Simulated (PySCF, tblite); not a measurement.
# C₄H₅ClNO radical: geometry, infrared bands and EPR parameters

Aim: predict the infrared bands and EPR parameters of C₄H₅ClNO radical (`NC(=O)/C=[C]\CCl`).

Computed with tblite 0.8.0 and PySCF 2.14.0, with density-fitted response routines of our own, on a single molecule in the gas phase. Atoms count from 0, in the outputs and in this text.

### Step 1. Starting geometry

12 atoms, charge 0, multiplicity 2; geometry from: force field or distance geometry start.

Bonds of the start (Å): N0–C1 1.35, C1–O2 1.22, C1–C3 1.48, C3–C4 1.29, C4–C5 1.46, C5–Cl6 1.78, N0–H7 1.01, N0–H8 1.01, C3–H9 1.09, C5–H10 1.09, C5–H11 1.10.

### Step 2. Geometry optimisation with GFN2-xTB

Job settings and geometry (Å):

```
{"job": {"kind": "relax", "xc": "GFN2-xTB", "basis": "xTB"}, "charge": 0, "multiplicity": 2}
N     -1.635400     0.714800     0.481200
C     -1.506400    -0.623700     0.576200
O     -2.407900    -1.356200     0.957800
C     -0.181600    -1.183300     0.223400
C      0.829900    -0.477000    -0.158500
C      1.947400     0.348200    -0.612900
Cl     1.416900     2.044900    -0.632200
H     -0.895600     1.340000     0.184300
H     -2.535200     1.115800     0.721300
H     -0.103300    -2.268800     0.329600
H      2.270500     0.079700    -1.622000
H      2.801800     0.264900     0.069900
```

The run is started by

```
OMP_NUM_THREADS=1 python probes_run.py task.json out
```

One launch serves the whole session: the jobs run in the order shown.

**Question.** This job is followed by: GFN2-xTB harmonic vibrations, gas phase; UKS B3LYP, pcH-1 on C Cl H N O, non-relativistic, mean-field spin-orbit, GIAO. Predict these results of the whole session: strongest single infrared mode (GFN2-xTB); zero-point energy (GFN2-xTB); g(iso) (B3LYP); ⟨S²⟩; largest a(iso) (averaged by class); potential on the surface of density 0.002 e/bohr³, 1st and 99th percentile.

As calculated:

| quantity | value |
| --- | --- |
| strongest single infrared mode (GFN2-xTB) | 1768 cm⁻¹, 648 km/mol |
| zero-point energy (GFN2-xTB) | 50.9 kcal/mol |
| g(iso) (B3LYP) | 2.00739 |
| ⟨S²⟩ | 0.761 (exact 0.75) |
| largest a(iso) (averaged by class) | 1H on H9, 128.2 MHz |
| potential on the surface of density 0.002 e/bohr³, 1st and 99th percentile | -1.81 V and 1.75 V |

In words: Relaxing lowered the energy by 0.333 eV in 33 steps; the close pair that moved most is C5–Cl6, from 1.778 to 2.042 Å. No mode is imaginary among the 30: a minimum at this level. The strongest single mode, at 1768 cm⁻¹, moves mainly C1. Unscaled tight-binding wavenumbers are off by several per cent, some by more. Its intensities can rank the bands wrongly. C4 carries the largest spin population, 0.73 e. The isotropic g lies 5.1 ppt above the free-electron value. The conformer search found further structures of the same energy, which may be mirror or relabelled copies of this one.

Wall-clock times with 12 atoms in the input: PySCF, 45 s, on one thread of Arm Neoverse V2. Time covers all that its run computed. The hosts were shared, so the times are rough.
